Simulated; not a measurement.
# Sn2PbSe3: a trial structure relaxed

Where does this trial cell of Sn2PbSe3 go when cell and atoms are let free, and does the end survive a random kick?

Program: an electronic-structure code. Level of theory: DFT PBE, scalar-relativistic, plane waves, PAW. These are calculated values, not measurements.

## (1) The structure to begin with

The structure is tetragonal, space group I4/mmm (No. 139). Conventional cell: a = 4.326 Å, b = 4.326 Å, c = 18.350 Å, α = 90.00°, β = 90.00°, γ = 90.00°. Around Sn (site symmetry 4mm) lie 6 Se at 3.00 to 3.07 Å. Pb (site symmetry 4/mmm) has 6 Se at 3.06 to 3.11 Å in its first shell of neighbours. Around Se (site symmetry 4/mmm) lie 4 Pb at 3.06 Å and 2 Sn at 3.07 Å. Around Se (site symmetry 4mm) lie 5 Sn at 3.00 to 3.06 Å and 1 Pb at 3.11 Å.

As a file:

```
CELL_PARAMETERS angstrom
-2.16306 2.16306 9.17506
2.16306 -2.16306 9.17506
2.16306 2.16306 -9.17506
ATOMIC_POSITIONS crystal
Sn 0.83278 0.83278 0.00000
Sn 0.16722 0.16722 0.00000
Pb 0.50000 0.50000 0.00000
Se 0.00000 0.00000 0.00000
Se 0.66948 0.66948 0.00000
Se 0.33053 0.33053 0.00000
```

The start is the relaxed end of an invented cell (made as: elements ordered on the sites of the PbSe type, Pb/Sn on Pb (I4/mmm, No. 139)), taken up again for a closer look.

## (2) A first look at the guess

Input file input.yaml:

```yaml
crystal:
  lattice:
    - [-2.1630587, 2.1630587, 9.1750619]
    - [2.1630587, -2.1630587, 9.1750619]
    - [2.1630587, 2.1630587, -9.1750619]
  atoms:
    - { symbol: Sn, position: [0.832782, 0.832782, 0.0] }
    - { symbol: Sn, position: [0.167218, 0.167218, 0.0] }
    - { symbol: Pb, position: [0.5, 0.5, 0.0] }
    - { symbol: Se, position: [0.0, 0.0, 0.0] }
    - { symbol: Se, position: [0.669475, 0.669475, 0.0] }
    - { symbol: Se, position: [0.330525, 0.330525, 0.0] }
basis:
  ecutwfc: 420
kpoints:
  mp_grid: { grid: [6, 6, 6] }
hamiltonian:
  xc: pbe
scf:
  occupations: { method: gaussian, width: 0.1 }
  lower_state_search: "off"
output:
  forces: true
  stress: true
  eigenvalues: true
```

On the command line:

```bash
> dft run input.yaml --threads 4 --pin off --max-ram 8192MiB --backend cpu --events-out ev --progress --plain --runs-dir out
```

Log (excerpt; [...] marks lines left out):

```text
Warning: RAYON_NUM_THREADS=4 ignored (pool sized by the plan → 4); use --threads N
[...]
Pseudopotentials: kind: paw
Pseudopotential: Sn, paw, valence charge 14, recommended cutoff 420 eV (normal), Sn.paw
Pseudopotential: Pb, paw, valence charge 14, recommended cutoff 420 eV (normal), Pb.paw
Pseudopotential: Se, paw, valence charge 16, recommended cutoff 420 eV (normal), Se.paw
Functional definition: PBE
[...]
Crystal: 6 atoms, lattice volume = 171.714 Å³
Basis set: ecut = 420 eV, 3375 PW (Γ), FFT grids on a1+a3, a2+a3, a3, exchange–correlation on 60×60×144 points (8 copies of the dense FFT grid, shifted against one another)
Bands: 54, of which v1, the nominal top of the filled ones, is band 45 counted from 1 (44 counted from 0)
Symmetry: 16 space group operations
Space group: I4/mmm (ITA 139), of the structure as read, at distance tolerance 5.6e-5 Å
k-points: 30 of 216
[...]
SCF iter   1: F=—  HF=-40364.923601 eV  |F-HF|=—  |Δ(HF+E_count)|=         —  Δρ=5.22e-4  dr2=5.24e-4  ethr=1.77e-3  ⟨swp⟩=8.7  Hψ=6477  notcnv=0
[...]
SCF iter   7: F=-40364.921555 eV  HF=-40364.921555 eV  |F-HF|=1.78e-8  |Δ(HF+E_count)|=   5.23e-8  Δρ=1.89e-6  dr2=1.59e-8  ethr=1.11e-10  ⟨swp⟩=7.9  Hψ=6794  notcnv=0
[...]
SCF converged after 7 iterations
Free energy (F): -40364.921555 eV
[...]
E sigma→0 (E₀):  -40364.920908 eV
Entropy (-TS):   -0.001294 eV (-0.216 meV/atom)
Fermi energy:    8.834706 eV
[...]
--- Forces (eV/Å), atoms counted from 1 ---
  atom   1  Sn     0.00000000    -0.00000000     0.00160435
  atom   2  Sn    -0.00000000    -0.00000000    -0.00160435
  atom   3  Pb     0.00000000     0.00000000    -0.00000000
  atom   4  Se     0.00000000     0.00000000    -0.00000000
  atom   5  Se    -0.00000000    -0.00000000     0.00487052
  atom   6  Se     0.00000000    -0.00000000    -0.00487052
[...]
--- Stress (GPa, compression-positive) ---
       -0.106488      -0.000000       0.000000
       -0.000000      -0.106488       0.000000
        0.000000      -0.000000      -0.092566
  P = ⅓ Tr σ = -0.1018 GPa (-1.018 kbar)
--- Band table (eV; the first three rows and the last of 30) ---
[...]
```

It took 2 s on 4 threads of AMD EPYC 9R45 (Zen 5), shared host; peak memory 0.71 GiB.

From the probe: pressure -0.1 GPa, largest force 0.00 eV/Å, gap on this mesh 0.19 eV. The relaxation goes to the converged mesh at once.

## (3) Relaxation on the finer mesh

Changes to input.yaml since step 2:

```diff
@@ -15,3 +15,3 @@
 kpoints:
-  mp_grid: { grid: [6, 6, 6] }
+  mp_grid: { grid: [12, 12, 12] }
 hamiltonian:
@@ -19,4 +19,3 @@
 scf:
-  occupations: { method: gaussian, width: 0.1 }
-  lower_state_search: "off"
+  occupations: { method: gaussian, width: 0.01 }
 output:
@@ -25 +24,10 @@
   eigenvalues: true
+  write_density: true
+  write_potential: true
+  elf: true
+  volumetric_format: npy
+relax:
+  adjacent_minimum: "off"
+  f_tol: 0.01
+  max_steps: 80
+  cell: { stress_tol: 0.05 }
```

On the command line:

```bash
> dft run input.yaml --threads 4 --pin off --max-ram 8192MiB --backend cpu --events-out ev --progress --plain --runs-dir out
```

Log:

```text
Warning: RAYON_NUM_THREADS=4 ignored (pool sized by the plan → 4); use --threads N
basis.fft_grid_basis auto: the FFT boxes are laid along the combinations [[1, -1, 0], [0, 1, 0], [1, 0, 1]] of the cell's own vectors, 6.118, 9.672 and 4.326 Å long. The dense box has 45×72×30 points. Along the cell's own vectors, as sized, it would have 72×72×72, 3.84 times as many. Of the 16 symmetry operations that the crystal satisfies within crystal.symmetry.tolerance (time reversal apart; of a slab, those that keep its plane) the dense box along the cell's own vectors carries 16, and the one as laid loses 14 of those. basis.fft_grid_basis: typed keeps the cell's own vectors: state it where this run's energies or levels are differenced outside the engine with another run's, or held beside a run that keeps those vectors. Those combinations have planes normal to reciprocal vector 3, as the cell's own vectors have. Each planar average written beside output.write_density, output.write_potential has a row for each plane of the box: 30. The volumetric files lie along those combinations, not along the cell's own vectors: a cube or XSF file states them, and fields.json those of NumPy files.
Engine: dft, x86_64-unknown-linux-gnu
[... 5 set-up lines as earlier in the session ...]
  parameter kappa = 0.804
  parameter beta = 0.06672455060314922
  exchange = pbe_x(kappa = kappa, mu = beta*pi^2/3)
  correlation = pbe_c(beta = beta)
Crystal: 6 atoms, lattice volume = 171.714 Å³
Basis set: ecut = 420 eV, 3375 PW (Γ), FFT grids on a1−a2, a2, a1+a3, exchange–correlation on 90×144×60 points (8 copies of the dense FFT grid, shifted against one another)
Bands: 54, of which v1, the nominal top of the filled ones, is band 45 counted from 1 (44 counted from 0)
[... 2 set-up lines as earlier in the session ...]
k-points: 163 of 1728
Non-local potential: Sn, projectors of the file, l = 0: 2, l = 1: 2, l = 2: 2, l = 3: 2
Non-local potential: Pb, projectors of the file, l = 0: 2, l = 1: 2, l = 2: 2, l = 3: 2
Non-local potential: Se, projectors of the file, l = 0: 2, l = 1: 2, l = 2: 3, l = 3: 1
PAW form: soft (Blöchl's): semilocal exchange-correlation on the pseudo side does not see the compensation charge
PAW one-centre angular grid: Sn, 590 points (default); XC on 64 Gauss nodes
PAW one-centre angular grid: Pb, 590 points (default); XC on 64 Gauss nodes
PAW one-centre angular grid: Se, 590 points (default); XC on 64 Gauss nodes
Initial density: superposition of atomic densities (neutral atoms: chi_scale 0, normalization atom), corrected by the library's trained network
Initial wavefunctions: pseudopotential atomic-orbital guess
Functional: x = pbe(κ = 0.804, μ = 0.2195149727645171), c = pbe(β = 0.06672455060314922)
SCF iter   1: F=—  HF=-40364.913673 eV  |F-HF|=—  |Δ(HF+E_count)|=         —  Δρ=6.19e-4  dr2=1.14e-3  ethr=1.77e-3  ⟨swp⟩=6.7  Hψ=33656  notcnv=0
preconditioner: auto → Resta (q_TF=auto, 2.450 Å⁻¹)  ε∞=2.9  [insulator: Δε(μ)=0.150 eV  Ē_g=15.812 eV  σ=0.010 eV  W_gap=1.00  n_scr=42 (ndim 8)  ℏωp=21.9 eV  f_vac=0.021  D(μ)=0.00/eV (n_scr^D=0)  ε∞_Penn≈2.9]
SCF iter   2: F=—  HF=-40364.911420 eV  |F-HF|=—  |Δ(HF+E_count)|=   2.25e-3  Δρ=4.80e-4  dr2=3.00e-4  ethr=1.26e-6  ⟨swp⟩=2.8  Hψ=19218  notcnv=0  defer=469
SCF iter   3: F=—  HF=-40364.911467 eV  |F-HF|=—  |Δ(HF+E_count)|=   4.75e-5  Δρ=2.31e-4  dr2=7.60e-5  ethr=3.34e-7  ⟨swp⟩=2.3  Hψ=14388  notcnv=0  defer=469
SCF iter   4: F=—  HF=-40364.911519 eV  |F-HF|=—  |Δ(HF+E_count)|=   5.13e-5  Δρ=6.67e-5  dr2=9.25e-6  ethr=8.44e-8  ⟨swp⟩=2.0  Hψ=10316  notcnv=0  defer=469
SCF iter   5: F=—  HF=-40364.911525 eV  |F-HF|=—  |Δ(HF+E_count)|=   6.16e-6  Δρ=2.21e-5  dr2=1.25e-6  ethr=1.03e-8  ⟨swp⟩=2.0  Hψ=15668  notcnv=0  defer=469
SCF iter   6: F=—  HF=-40364.911525 eV  |F-HF|=—  |Δ(HF+E_count)|=   1.56e-7  Δρ=1.09e-5  dr2=2.22e-7  ethr=1.39e-9  ⟨swp⟩=2.0  Hψ=15668  notcnv=0  defer=469
SCF iter   7: F=-40364.911525 eV  HF=-40364.911525 eV  |F-HF|=2.31e-9  |Δ(HF+E_count)|=   1.84e-8  Δρ=1.55e-6  dr2=5.89e-9  ethr=1.11e-10  ⟨swp⟩=13.3  Hψ=67566  notcnv=0
SCF 1 converged in 7 iterations: F = -40364.911525 eV  dr2 = 5.89e-9
relax step   1: F+E_penalty+E_count = -40364.91152500 eV  Δ(F+E_penalty+E_count) = +0.000e0 eV  max|allowed force component| = 8.679e-4 eV/Å  Δτ_max = 0.0000 Å  P = -0.003 GPa  Ω = 171.714 Å³  (7 SCF iters, dr2 threshold 1.00e-7 eV, accepted)
Initial density: handed on by an earlier stage of this run
Initial wavefunctions: pseudopotential atomic-orbital guess (no wavefunctions were taken with the density)
iter 1 solved again at ethr=1.57e-7 eV; its pass at ethr=3.10e-3 eV (dr2=1.42e-4 eV) is discarded
SCF iter   1: F=—  HF=-40364.911521 eV  |F-HF|=—  |Δ(HF+E_count)|=         —  Δρ=1.65e-6  dr2=6.46e-9  ethr=1.57e-7  ⟨swp⟩=3.2  Hψ=59708  notcnv=0
eigensolver tolerance schedule: the retry pair's looser diagonalisation over-reported the residual by 21918.16 of it (diagonalisation noise at an unbounded share of the residual, at the tolerance the schedule requests for it); recorded, not acted on — ethr = c·dr2/N_el stays at c = 1.0e-1
preconditioner: auto → Resta (q_TF=auto, 2.450 Å⁻¹)  ε∞=2.9  [insulator: Δε(μ)=0.151 eV  Ē_g=15.812 eV  σ=0.010 eV  W_gap=1.00  n_scr=42 (ndim 8)  ℏωp=21.9 eV  f_vac=0.022  D(μ)=0.00/eV (n_scr^D=0)  ε∞_Penn≈2.9]
SCF iter   2: F=—  HF=-40364.911525 eV  |F-HF|=—  |Δ(HF+E_count)|=   3.72e-6  Δρ=8.02e-7  dr2=1.56e-9  ethr=7.18e-12  ⟨swp⟩=3.2  Hψ=19832  notcnv=0
SCF iter   3: F=—  HF=-40364.911525 eV  |F-HF|=—  |Δ(HF+E_count)|=   2.27e-9  Δρ=4.01e-7  dr2=4.39e-10  ethr=1.74e-12  ⟨swp⟩=2.0  Hψ=16099  notcnv=0
SCF iter   4: F=-40364.911525 eV  HF=-40364.911525 eV  |F-HF|=5.82e-11  |Δ(HF+E_count)|=  8.00e-10  Δρ=1.36e-7  dr2=4.55e-11  ethr=1.00e-12  ⟨swp⟩=5.0  Hψ=43768  notcnv=0
SCF 2 converged in 4 iterations: F = -40364.911525 eV  dr2 = 4.55e-11
relax step   2: F+E_penalty+E_count = -40364.91152500 eV  Δ(F+E_penalty+E_count) = -2.889e-9 eV  max|allowed force component| = 8.785e-4 eV/Å  Δτ_max = 0.0000 Å  P = -0.003 GPa  Ω = 171.714 Å³  stress off target by 5.36e-3 GPa  SCF on the basis re-selected at this cell (its energy is not comparable with the rows above)  (4 SCF iters)
basis re-selected at this cell: Δ(F+E_penalty+E_count) = -2.889e-9 eV, ΔP = -0.000 GPa vs the last step (what re-selecting the basis moved, of the pressure what is left beyond the Pulay correction that the steps carried, after the strain that the cell walked since its last selection, with what the two solves' SCF thresholds leave and, on support functions, any second-order correction that the steps lacked; it is no measure of the basis error at this ecutwfc). This SCF's stress stands 5.36e-3 GPa from its target on what of the cell is left free (relax.cell.stress_tol is 5.00e-2 GPa) and its largest allowed force component is 8.79e-4 eV/Å (relax.f_tol is 1.00e-2 eV/Å): within both
SCF converged after 4 iterations
Free energy (F): -40364.911525 eV
Harris-Foulkes:  -40364.911525 eV  (|F-HF|=5.82e-11)
Internal energy: -40364.911525 eV  (E = F + TS)
E sigma→0 (E₀):  -40364.911525 eV
Fermi energy:    8.831640 eV
--- Per-component energies (eV) ---
  E_band       = -1412.592426
  E_kinetic    = 1010.323260
  E_local      = -10337.035256  (includes V_loc(G=0)·N_el)
  E_nonlocal   = -1503.168668
  E_hartree    = 5204.727071
  E_xc         = -1300.046266
  E_vxc        = -619.837612  (∫ρ·V_xc dr)
  E_paw        = -24402.246889  (= ΣΔE_a)
  E_vpaw       = -372.326567  (= ΣTr[D̂ρ^β])
  E_aug_tail   = -0.001652  (compensation charges beyond the density's cutoff)
  E_ewald      = -9037.463125
  E_smearing   = -0.000000  (= −TS)
  E_closure    = -0.000000  (closes the sum)
  Σ components = -40364.911525   (vs F -40364.911525, Δ=0.00e0)
--- Forces (eV/Å), atoms counted from 1 ---
  atom   1  Sn     0.00000000    -0.00000000    -0.00087851
  atom   2  Sn    -0.00000000    -0.00000000     0.00087851
  atom   3  Pb    -0.00000000     0.00000000     0.00000000
  atom   4  Se     0.00000000     0.00000000    -0.00000000
  atom   5  Se    -0.00000000    -0.00000000     0.00053275
  atom   6  Se    -0.00000000    -0.00000000    -0.00053275
  max |Σ_I F_I| component: 1.41e-18 eV/Å
--- Stress (GPa, compression-positive) ---
       -0.005359      -0.000000       0.000000
       -0.000000      -0.005359      -0.000000
        0.000000      -0.000000       0.002969
  P = ⅓ Tr σ = -0.0026 GPa (-0.026 kbar)
--- Band table (eV; the first three rows and the last of 163) ---
  k-point 0: bands = ["-38.8497", "-38.8497", "-38.8484", "-38.8484", "-38.8459", "-38.8459", "-38.8452", "-38.8452", "-38.8452", "-38.8452", "-38.7680", "-38.7639", "-38.7639", "-38.7593", "-38.7570", "-12.9441", "-12.9372", "-12.9345", "-12.9327", "-12.9289", "-12.9289", "-12.9274", "-12.9241", "-12.9214", "-12.9214", "-8.4258", "-8.3843", "-8.3621", "-8.3553", "-8.3553", "-4.9541", "-4.1510", "-4.0816", "1.2192", "2.0884", "3.2290", "5.3107", "5.5232", "5.5232", "5.5914", "5.5914", "5.6468", "6.6256", "6.6256", "6.6354", "12.1641", "12.2167", "12.3622", "12.5024", "12.8630", "12.8630", "12.9655", "13.3519", "13.3519"]
  k-point 1: bands = ["-38.8497", "-38.8497", "-38.8484", "-38.8484", "-38.8459", "-38.8459", "-38.8452", "-38.8452", "-38.8452", "-38.8452", "-38.7680", "-38.7639", "-38.7639", "-38.7593", "-38.7570", "-12.9429", "-12.9361", "-12.9335", "-12.9324", "-12.9292", "-12.9289", "-12.9284", "-12.9246", "-12.9219", "-12.9215", "-8.4215", "-8.3809", "-8.3655", "-8.3561", "-8.3559", "-4.8903", "-4.1180", "-4.0571", "1.0278", "1.9094", "2.9692", "5.2870", "5.3679", "5.4410", "5.4454", "6.1412", "6.2374", "6.5172", "6.5423", "7.0675", "11.7364", "11.8258", "12.0573", "12.3799", "12.5405", "12.6459", "12.8143", "12.8665", "12.9149"]
  k-point 2: bands = ["-38.8497", "-38.8497", "-38.8484", "-38.8484", "-38.8459", "-38.8459", "-38.8452", "-38.8452", "-38.8452", "-38.8452", "-38.7680", "-38.7639", "-38.7639", "-38.7593", "-38.7569", "-12.9403", "-12.9330", "-12.9321", "-12.9308", "-12.9307", "-12.9297", "-12.9293", "-12.9255", "-12.9235", "-12.9217", "-8.4114", "-8.3767", "-8.3715", "-8.3582", "-8.3576", "-4.7059", "-4.0272", "-3.9929", "0.6659", "1.5953", "2.4904", "4.9902", "5.0693", "5.4705", "5.6258", "6.2352", "6.2365", "7.2133", "7.3583", "7.7754", "10.3042", "10.5434", "10.6882", "11.9981", "12.1594", "12.6899", "12.7250", "12.8817", "12.9481"]
  k-point 162: bands = ["-38.8497", "-38.8497", "-38.8484", "-38.8484", "-38.8459", "-38.8459", "-38.8452", "-38.8452", "-38.8452", "-38.8452", "-38.7680", "-38.7639", "-38.7639", "-38.7593", "-38.7570", "-12.9449", "-12.9372", "-12.9345", "-12.9319", "-12.9290", "-12.9290", "-12.9274", "-12.9241", "-12.9214", "-12.9214", "-8.4253", "-8.3843", "-8.3621", "-8.3553", "-8.3553", "-4.7264", "-4.6852", "-3.7649", "1.4023", "2.5810", "2.7274", "3.5269", "5.2595", "5.2595", "6.1912", "6.1912", "6.2769", "6.2769", "7.7540", "7.7858", "10.2292", "10.4903", "11.9504", "12.6915", "12.6915", "13.0238", "13.0238", "13.4171", "13.6220"]
--- Relaxed structure (1 steps of the walk, 1 accepted, 1 SCFs on fresh bases) ---
  F+E_penalty+E_count = -40364.91152500 eV   max|allowed force component| = 8.785e-4 eV/Å   (the final SCF, on the basis selected at the relaxed cell)
  cell:  # Å, volume = 171.7140 Å³
    - [-2.1630587, 2.1630587, 9.1750619]
    - [2.1630587, -2.1630587, 9.1750619]
    - [2.1630587, 2.1630587, -9.1750619]
  atoms:
    - { symbol: Sn, position: [0.8327819999999999, 0.8327819999999999, 0.0] }
    - { symbol: Sn, position: [0.16721799999999998, 0.16721799999999998, 0.0] }
    - { symbol: Pb, position: [0.4999999999999999, 0.4999999999999999, 0.0] }
    - { symbol: Se, position: [0.0, 0.0, 0.0] }
    - { symbol: Se, position: [0.6694749999999999, 0.6694749999999999, 0.0] }
    - { symbol: Se, position: [0.33052499999999996, 0.33052499999999996, 0.0] }
```

Wall time 21 s (4 threads of AMD EPYC 9R45 (Zen 5), shared host); peak memory 1.4 GiB.

The steps of the relaxation:

```
step  energy from step 1 (eV/cell)  largest force component (eV/Å)  pressure (GPa)  volume (Å³)
   1                        0.0000                          0.0009            0.00       171.71
   2                        0.0000                          0.0009            0.00       171.71
```

Step 1 is the start. Step 2 repeats the geometry before it on a plane-wave basis chosen anew for that cell, so its energy need not be comparable with the rows above.

Lengths and angles in the start's conventional setting:

|  | before | after | change |
| --- | --- | --- | --- |
| a (Å) | 4.326 | 4.326 | 0.0 % |
| b (Å) | 4.326 | 4.326 | 0.0 % |
| c (Å) | 18.350 | 18.350 | 0.0 % |
| volume (Å³/atom) | 28.62 | 28.62 | 0.0 % |
| shortest distance (Å) | 2.997 | 2.997 | 0.0 % |
| space group (0.01 Å) | I4/mmm | I4/mmm | same |

Forces and stress were held to the start's 16 operations: a distortion of lower symmetry was not tested.

Axes a, b and c in the maps are those of this run's conventional cell (a, b, c = 4.326, 4.326, 18.350 Å).

Density in a lattice plane of the grid's cell (edges 4.33 and 18.35 Å, at 0.000 of the third edge), which holds Sn and Pb and Se.

Ten even steps from '0' (0.02 e/Å³) to '9' (45.31 e/Å³):
```
000000
000000
200000
000000
000000
100000
300000
000000
000000
200000
000000
000000
300000
100000
000000
000000
200000
000000
000000
900000
```
Columns run along the first of these edges and rows up along the second, over one cell in 6 and 20 even steps from the bottom left corner. Atoms in the plane (fractional): Sn at (0.00, 0.83), Sn at (0.00, 0.17), Pb at (0.00, 0.50), Se at (0.00, 0.00), Se at (0.00, 0.67), Se at (0.00, 0.33).

ELF in the same plane.

Ten even steps from '0' (0.00) to '9' (0.78):
```
993039
330003
043034
242024
530003
895059
495059
751015
541014
042024
541014
751015
495059
895059
530003
242024
043034
330003
993039
196069
```
Columns run along the first of these edges and rows up along the second, over one cell in 6 and 20 even steps from the bottom left corner. Atoms in the plane (fractional): Sn at (0.00, 0.83), Sn at (0.00, 0.17), Pb at (0.00, 0.50), Se at (0.00, 0.00), Se at (0.00, 0.67), Se at (0.00, 0.33).

Both are smooth fields of the valence electrons: close to the nuclei they are not physical.

Outside the cores ELF peaks at 0.80 in the shell around Se, 0.8 Å from Se.

## (4) Changed: mp_grid.grid [4, 4, 4], mp_grid.shift [0.5, 0.5, 0.5]

Changes to input.yaml since step 3:

```diff
@@ -15,3 +15,3 @@
 kpoints:
-  mp_grid: { grid: [12, 12, 12] }
+  mp_grid: { grid: [4, 4, 4], shift: [0.5, 0.5, 0.5] }
 hamiltonian:
@@ -22,12 +22,3 @@
   forces: true
+  eigenvalues: true
   stress: true
-  eigenvalues: true
-  write_density: true
-  write_potential: true
-  elf: true
-  volumetric_format: npy
-relax:
-  adjacent_minimum: "off"
-  f_tol: 0.01
-  max_steps: 80
-  cell: { stress_tol: 0.05 }
```

On the command line:

```bash
> dft run input.yaml --threads 4 --pin off --max-ram 8192MiB --backend cpu --events-out ev --progress --plain --runs-dir out
```

Log (excerpt; [...] marks lines left out):

```text
Warning: RAYON_NUM_THREADS=4 ignored (pool sized by the plan → 4); use --threads N
[...]
[... 5 set-up lines as earlier in the session ...]
[...]
Crystal: 6 atoms, lattice volume = 171.714 Å³
Basis set: ecut = 420 eV, 3375 PW (Γ), FFT grids on a1+a3, a2+a3, a3, exchange–correlation on 60×60×144 points (8 copies of the dense FFT grid, shifted against one another)
Bands: 54, of which v1, the nominal top of the filled ones, is band 45 counted from 1 (44 counted from 0)
[... 2 set-up lines as earlier in the session ...]
k-points: 11 of 64
[...]
SCF iter   1: F=—  HF=-40364.890840 eV  |F-HF|=—  |Δ(HF+E_count)|=         —  Δρ=6.03e-4  dr2=6.27e-4  ethr=1.77e-3  ⟨swp⟩=6.5  Hψ=2258  notcnv=0
[...]
SCF iter   7: F=-40364.888797 eV  HF=-40364.888797 eV  |F-HF|=9.52e-9  |Δ(HF+E_count)|=   6.93e-8  Δρ=2.00e-6  dr2=1.16e-8  ethr=1.11e-10  ⟨swp⟩=8.1  Hψ=2412  notcnv=0
[...]
SCF converged after 7 iterations
Free energy (F): -40364.888797 eV
[...]
E sigma→0 (E₀):  -40364.888797 eV
Fermi energy:    8.814739 eV
[...]
--- Forces (eV/Å), atoms counted from 1 ---
  atom   1  Sn     0.00000000     0.00000000    -0.01334617
  atom   2  Sn     0.00000000     0.00000000     0.01334617
  atom   3  Pb     0.00000000     0.00000000    -0.00000000
  atom   4  Se     0.00000000     0.00000000     0.00000000
  atom   5  Se     0.00000000     0.00000000     0.03544246
  atom   6  Se     0.00000000     0.00000000    -0.03544246
[...]
--- Stress (GPa, compression-positive) ---
        0.052254       0.000000       0.000000
        0.000000       0.052254      -0.000000
        0.000000       0.000000      -0.352768
  P = ⅓ Tr σ = -0.0828 GPa (-0.828 kbar)
--- Band table (eV; the first three rows and the last of 11) ---
[...]
```

Wall time 0.92 s (4 threads of AMD EPYC 9R45 (Zen 5), shared host); peak memory 0.62 GiB.

```
    run     ending  energy change  pressure (GPa)  gap (eV)  force (eV/Å)  cycles    time
 step 3  converged              0             0.0      0.15          0.00       -    21 s
variant  converged  +3.8 meV/atom            -0.1      0.20          0.04       7  0.92 s
```

Changing the k-point mesh moves the energy by +3.8 meV/atom, and the gap on the mesh goes from 0.15 to 0.20 eV and the largest force goes from 0.00 to 0.04 eV/Å. Sampling errors of the energy have no fixed sign. A gap read on a mesh depends on which points the mesh holds, and a coarse mesh shifts the density too. The variant is not converged in its settings.

[end of part 1 of 2]
